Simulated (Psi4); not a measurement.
**BiH2I (SMILES [H][Bi]([H])[I]) at wB97M-V/def2-TZVP (core potential)**

Aim: the vertical singlet–triplet gap of BiH2I at wB97M-V/def2-TZVP (core potential), from 2 runs. 

The results are computed with Psi4 1.11.

3 further runs of the same task are left out: 3 set aside as unsound or not needed.

### 1 Starting point

The species is BiH2I (4 atoms), meant as a singlet with charge 0. As SMILES, `[H][Bi]([H])[I]`. Geometry: a GFN2-xTB relaxation, a rough one for these elements and not checked as a minimum.

Bond lengths: Bi1–I4 2.765 Å, Bi1–H2 1.782 Å, Bi1–H3 1.783 Å. Angles: H2–Bi1–I4 90.6°, H3–Bi1–I4 90.6°, H2–Bi1–H3 88.3°.

### 2 A single-point energy at wB97M-V/def2-TZVP (core potential)

Input file input.json:

```json
{
 "schema_name": "qcschema_input",
 "schema_version": 1,
 "molecule": {
  "schema_name": "qcschema_molecule",
  "schema_version": 2,
  "symbols": ["Bi", "H", "H", "I"],
  "geometry": [0.19857242, 0.36490611, 1.71694847, 2.92340631, 0.3098395, -0.2615381, -1.09949935, 2.72371896, -0.30813874, -2.02246049, -3.39846457, -1.14727163],
  "molecular_charge": 0,
  "molecular_multiplicity": 1,
  "fix_symmetry": "c1",
  "fix_com": true,
  "fix_orientation": true
 },
 "driver": "energy",
 "model": {
  "method": "wb97m-v",
  "basis": "def2-TZVP"
 },
 "keywords": {
  "puream": true,
  "e_convergence": 1e-09,
  "d_convergence": 1e-08,
  "scf_type": "pk",
  "dft_radial_points": 99,
  "dft_spherical_points": 590
 }
}
```

Run with:

```sh
$ psi4 --qcschema input.json -n 1 --memory 1600MB
```

stdout:

```text
[...]
    !!!  WARNING: ECP capability is in beta. Please check occupations closely.  !!!
[...]
  Running in c1 symmetry.
[...]
  Nuclear repulsion =  131.923837683632826
[...]
  Multiplicity = 1
[...]
  Nalpha       = 25
  Nbeta        = 25
[...]
    Number of basis functions: 112
[...]
   @RKS iter   1:  -513.14889789367248   -4.17121e+00   7.94421e-03 ADIIS/DIIS
[...]
   @RKS iter  13:  -513.46957655159304   -9.43601e-12   6.45377e-09 DIIS
[...]
    Orbital Energies [Eh]
    ---------------------
    Doubly Occupied:
       1A     -6.994059     2A     -6.148020     3A     -5.002001
       4A     -4.993044     5A     -4.992783     6A     -3.876911
       7A     -3.872512     8A     -3.869021     9A     -2.021432
      10A     -2.018499    11A     -2.018277    12A     -2.010649
      13A     -2.010648    14A     -1.210302    15A     -1.206839
      16A     -1.203480    17A     -1.203063    18A     -1.198310
      19A     -0.812652    20A     -0.718746    21A     -0.436993
      22A     -0.417914    23A     -0.383784    24A     -0.346167
      25A     -0.337939
[...]
  @RKS Final Energy:  -513.46957655159304
   => Energetics <=
    Nuclear Repulsion Energy =            131.9238376836328257
    One-Electron Energy =               -1155.7295553014023426
    Two-Electron Energy =                 537.9898098636937220
    DFT Exchange-Correlation Energy =     -27.8406993017366027
    Empirical Dispersion Energy =           0.0000000000000000
    VV10 Nonlocal Energy =                  0.1870305042192896
    Total Energy =                       -513.4695765515930361
[...]
 Multipole Moments:
 ------------------------------------------------------------------------------------
     Multipole            Electronic (a.u.)      Nuclear  (a.u.)        Total (a.u.)
 ------------------------------------------------------------------------------------
 L = 1.  Multiply by 2.5417464519 to convert [e a0] to [Debye]
 Dipole X            :         44.5764172          -44.1704396            0.4059775
 Dipole Y            :         74.2284836          -73.5352153            0.6932684
 Dipole Z            :         -9.3977104           10.2383472            0.8406368
 Magnitude           :                                                    1.1628022
[...]
```

The result, in JSON:

```text
{
 "driver": "energy",
 "model": {
  "method": "wb97m-v",
  "basis": "def2-TZVP"
 },
 "success": true,
 "return_result": -513.469576551593,
 "properties": {
  "calcinfo_nbasis": 112,
  "calcinfo_nmo": 112,
  "calcinfo_nalpha": 25,
  "calcinfo_nbeta": 25,
  "calcinfo_natom": 4,
  "nuclear_repulsion_energy": 131.92383768363283,
  "return_energy": -513.469576551593,
  "scf_one_electron_energy": -1155.7295553014023,
  "scf_two_electron_energy": 537.9898098636937,
  "scf_vv10_energy": 0.1870305042192896,
  "scf_xc_energy": -27.840699301736603,
  "scf_dipole_moment": [0.4059775229601854, 0.6932683885601705, 0.8406368061882592],
  "scf_total_energy": -513.469576551593,
  "scf_iterations": 13
 }
}
```

Wall time 41 s (1 thread of Intel Xeon 6975P-C (Granite Rapids), shared host); peak memory 0.8 GiB.

### 3 The triplet, same level

Input file input.dat:

```
memory 1.6 GB

molecule {
  0 3
  Bi     0.105080     0.193100     0.908570
  H      1.547000     0.163960    -0.138400
  H     -0.581830     1.441330    -0.163060
  I     -1.070240    -1.798390    -0.607110
  symmetry c1
}

set basis def2-TZVP
set reference uks
set puream true
set e_convergence 1e-09
set d_convergence 1e-08
set scf_type pk
set dft_radial_points 99
set dft_spherical_points 590
set maxiter 200

energy_value, wavefunction = energy("wb97m-v", return_wfn=True)
print_variables()
```

Run with:

```sh
$ psi4 -i input.dat -o output.dat -n 1
```

output.dat:

```text
[...]
    !!!  WARNING: ECP capability is in beta. Please check occupations closely.  !!!
[...]
  Running in c1 symmetry.
[...]
  Nuclear repulsion =  131.923837751968080
[...]
  Multiplicity = 3
[...]
  Nalpha       = 26
  Nbeta        = 24
[...]
    Number of basis functions: 112
[...]
   @UKS iter   1:  -512.98308294194919   -4.06207e+00   8.12965e-03 ADIIS/DIIS
[...]
   @UKS iter  27:  -513.33772380994003   -4.00178e-11   9.62445e-09 DIIS
[...]
   @S^2 Observed:                2.006300390E+00
[...]
    Orbital Energies [Eh]
    ---------------------
    Alpha Occupied:
       1A     -7.043143     2A     -6.119809     3A     -5.054725
       4A     -5.041827     5A     -5.038658     6A     -3.845425
       7A     -3.844812     8A     -3.843171     9A     -2.074210
      10A     -2.071381    11A     -2.068483    12A     -2.057891
      13A     -2.057777    14A     -1.181662    15A     -1.181288
      16A     -1.177246    17A     -1.176358    18A     -1.174781
      19A     -0.857700    20A     -0.727238    21A     -0.454165
      22A     -0.435658    23A     -0.425594    24A     -0.381852
      25A     -0.374952    26A     -0.207149
    Alpha Virtual:
[...]
  @UKS Final Energy:  -513.33772380994003
   => Energetics <=
    Nuclear Repulsion Energy =            131.9238377519680796
    One-Electron Energy =               -1155.1035407930380643
    Two-Electron Energy =                 537.4888147718376104
    DFT Exchange-Correlation Energy =     -27.8335967434831772
    Empirical Dispersion Energy =           0.0000000000000000
    VV10 Nonlocal Energy =                  0.1867612027755660
    Total Energy =                       -513.3377238099400302
[...]
 Multipole Moments:
 ------------------------------------------------------------------------------------
     Multipole            Electronic (a.u.)      Nuclear  (a.u.)        Total (a.u.)
 ------------------------------------------------------------------------------------
 L = 1.  Multiply by 2.5417464519 to convert [e a0] to [Debye]
 Dipole X            :         12.4101079          -12.6044395           -0.1943316
 Dipole Y            :         21.1313011          -21.4540836           -0.3227825
 Dipole Z            :         21.3222228          -21.2266148            0.0956080
 Magnitude           :                                                    0.3887084
[...]
```

Wall time 98 s (1 thread of Intel Xeon 6975P-C (Granite Rapids), shared host); peak memory 0.79 GiB.

### 4 Outcome

At wB97M-V/def2-TZVP (core potential):

| quantity | value |
| --- | --- |
| singlet: total energy | -513.46958 Eh |
| singlet: dipole moment | 2.96 D |
| singlet: HOMO energy | -9.20 eV |
| singlet: LUMO energy | -0.35 eV |
| singlet: HOMO–LUMO gap | 8.85 eV |
| triplet: total energy | -513.33772 Eh |
| triplet: dipole moment | 0.99 D |
| triplet: HOMO energy (highest over α and β) | -5.64 eV |
| triplet: LUMO energy (lowest over α and β) | -3.82 eV |
| triplet: ⟨S²⟩ | 2.006 |
| vertical energy of the triplet above the singlet | 3.588 eV |

**Reading.** At this shape the triplet lies 3.59 eV (83 kcal/mol) above the singlet.
